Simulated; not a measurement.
# TaBr2: what a guessed cell relaxes into, part 3 of 4

The task: take a trial cell of TaBr2 to zero force and stress.

DFT PBE, scalar-relativistic, plane waves, PAW.

## 5. Another rough relaxation

The end of the coarse run is made exact in the group found at a tolerance of 0.06 Å and reduced to its primitive cell.

File input.yaml:

```yaml
crystal:
  lattice:
    - [5.07285846, 0.0, 0.0]
    - [-2.53642923, 4.3932242962, 0.0]
    - [0.0, 0.0, 3.1783630281]
  atoms:
    - { symbol: Ta, position: [0.0, 0.0, 0.0], spin: 1.89 }
    - { symbol: Br, position: [0.3333333333, 0.6666666667, 0.5] }
    - { symbol: Br, position: [0.6666666667, 0.3333333333, 0.5] }
basis:
  ecutwfc: 420
kpoints:
  mp_grid: { grid: [6, 6, 6] }
hamiltonian:
  xc: pbe
scf:
  occupations: { method: gaussian, width: 0.1 }
  lower_state_search: "off"
output:
  forces: true
  stress: true
  eigenvalues: true
  populations: true
magnetization:
  spin_polarized: true
relax:
  adjacent_minimum: "off"
  f_tol: 0.04
  max_steps: 70
  cell: { stress_tol: 0.4 }
```

The run is started by

```sh
dft run input.yaml --threads 1 --pin off --max-ram 2560MiB --backend cpu --events-out ev --progress --plain --runs-dir out
```

Log:

```text
[... 87 lines left out ...]
SCF 4 converged in 4 iterations: F = -15495.143806 eV  dr2 = 6.63e-11
relax step   4: F+E_penalty+E_count = -15495.14380594 eV  Δ(F+E_penalty+E_count) = +1.111e-4 eV  max|allowed force component| = 5.674e-16 eV/Å  Δτ_max = 0.0000 Å  P = -0.107 GPa  Ω = 69.950 Å³  stress off target by 1.22e-1 GPa  SCF on the basis re-selected at this cell (its energy is not comparable with the rows above)  (4 SCF iters)
basis re-selected at this cell: Δ(F+E_penalty+E_count) = +1.111e-4 eV, ΔP = -0.001 GPa vs the last step (what re-selecting the basis moved, of the pressure what is left beyond the Pulay correction that the steps carried, after the strain that the cell walked since its last selection, with what the two solves' SCF thresholds leave and, on support functions, any second-order correction that the steps lacked; it is no measure of the basis error at this ecutwfc). This SCF's stress stands 1.22e-1 GPa from its target on what of the cell is left free (relax.cell.stress_tol is 4.00e-1 GPa) and its largest allowed force component is 5.67e-16 eV/Å (relax.f_tol is 4.00e-2 eV/Å): within both
SCF converged after 4 iterations
Magnetization: 1.9495 μB (14.4748 up, 12.5252 down)
Absolute magnetization: 2.2021 μB (∫|ρ↑−ρ↓|, with the PAW one-centre terms)
Spin contamination: 0.0556 ħ² per cell (⟨S²⟩ above its minimum at these occupations)
Per-site moments (μB) at R_I (Å): [(1.5187756151943939, 1.2943051887433061), (-0.06013021916063378, 1.2083336553590862), (-0.060130219160633776, 1.2083336553590862)]
Free energy (F): -15495.143806 eV
Harris-Foulkes:  -15495.143806 eV  (|F-HF|=1.00e-10)
Internal energy: -15495.134775 eV  (E = F + TS)
E sigma→0 (E₀):  -15495.139290 eV
Entropy (-TS):   -0.009031 eV (-3.010 meV/atom)
Fermi energy:    10.177202 eV
--- Per-component energies (eV) ---
  E_band       = -194.649542
  E_kinetic    = 629.097709
  E_local      = -1149.796288  (includes V_loc(G=0)·N_el)
  E_nonlocal   = 155.032111
  E_hartree    = 356.159555
  E_xc         = -743.370317
  E_vxc        = -406.186273  (∫ρ·V_xc dr)
  E_paw        = -12889.519376  (= ΣΔE_a)
  E_vpaw       = -135.116167  (= ΣTr[D̂ρ^β])
  E_aug_tail   = 0.000148  (compensation charges beyond the density's cutoff)
  E_ewald      = -1852.738317
  E_smearing   = -0.009031  (= −TS)
  E_closure    = -0.000000  (closes the sum)
  Σ components = -15495.143806   (vs F -15495.143806, Δ=0.00e0)
--- Forces (eV/Å), atoms counted from 1 ---
  atom   1  Ta     0.00000000     0.00000000     0.00000000
  atom   2  Br    -0.00000000    -0.00000000     0.00000000
  atom   3  Br     0.00000000     0.00000000    -0.00000000
  max |Σ_I F_I| component: 7.40e-17 eV/Å
--- Stress (GPa, compression-positive) ---
       -0.099569       0.000000      -0.000000
        0.000000      -0.099569      -0.000000
       -0.000000      -0.000000      -0.122109
  P = ⅓ Tr σ = -0.1071 GPa (-1.071 kbar)
--- Band table (eV; the first three rows and the last of 56) ---
  k-point 0 ↑: bands = ["-59.4851", "-26.1300", "-26.1300", "-25.6583", "-7.1091", "-4.9407", "3.7551", "3.7551", "6.5056", "6.7486", "6.7486", "8.2192", "9.2740", "9.7811", "10.7547", "10.7547", "11.1222", "11.1222", "16.2859"]
  k-point 1 ↑: bands = ["-59.4816", "-26.1224", "-26.1224", "-25.7362", "-6.9016", "-4.7673", "4.0252", "4.0252", "6.0564", "6.6894", "6.6894", "7.4492", "8.5245", "10.4487", "10.4759", "10.4759", "10.9437", "10.9437", "16.4001"]
  k-point 2 ↑: bands = ["-59.4746", "-26.1072", "-26.1072", "-25.8890", "-6.4285", "-4.3804", "3.7803", "4.7009", "4.7009", "6.4889", "6.4889", "6.6063", "9.6767", "9.6767", "9.8876", "10.9794", "10.9794", "11.2954", "15.8291"]
  k-point 27 ↓: bands = ["-58.8119", "-25.2220", "-25.0885", "-25.0885", "-5.3671", "-5.3671", "4.2080", "4.3484", "4.3484", "6.2739", "6.2739", "9.6139", "9.9316", "11.0118", "11.0118", "11.6582", "11.6582", "13.3929", "15.2156"]
--- Relaxed structure (3 steps of the walk, 2 accepted, 1 SCFs on fresh bases) ---
  F+E_penalty+E_count = -15495.14380594 eV   max|allowed force component| = 5.674e-16 eV/Å   (the final SCF, on the basis selected at the relaxed cell)
  cell:  # Å, volume = 69.9504 Å³
    - [5.0736855359451125, 5.03738806981689e-33, 7.87091885908889e-35]
    - [-2.5368427679725563, 4.393940564942133, -5.2725158799594014e-36]
    - [4.931467671738917e-35, 2.465733835869458e-35, 3.137709548468621]
  atoms:
    - { symbol: Ta, position: [6.940490861736587e-35, -9.741920813331957e-35, 7.721336384202043e-85] }
    - { symbol: Br, position: [0.33333333333333326, 0.6666666666666665, 0.5] }
    - { symbol: Br, position: [0.6666666666666665, 0.33333333333333326, 0.5] }
--- Löwdin populations: 3 sites ---
  site symbol       q [e]    m [muB]
     0     Ta     12.4580     2.0332
     1     Br      7.1738    -0.0703
     2     Br      7.1738    -0.0703
  spilling = 0.007198 (of n_electrons = 27.000000)
```

Run time: 23 s. Hardware: 1 thread of Arm Neoverse V2, shared host; peak memory 0.36 GiB.

By site:

```
atom  moment in the atom's sphere (μB)  Löwdin electrons
 Ta1                              1.52             12.46
 Br2                             -0.06              7.17
 Br3                             -0.06              7.17
```

The Löwdin counts miss 0.19 of the 27 electrons, which the atomic orbitals do not span, so they are no charges.

(Part 3 of 4 ends here.)
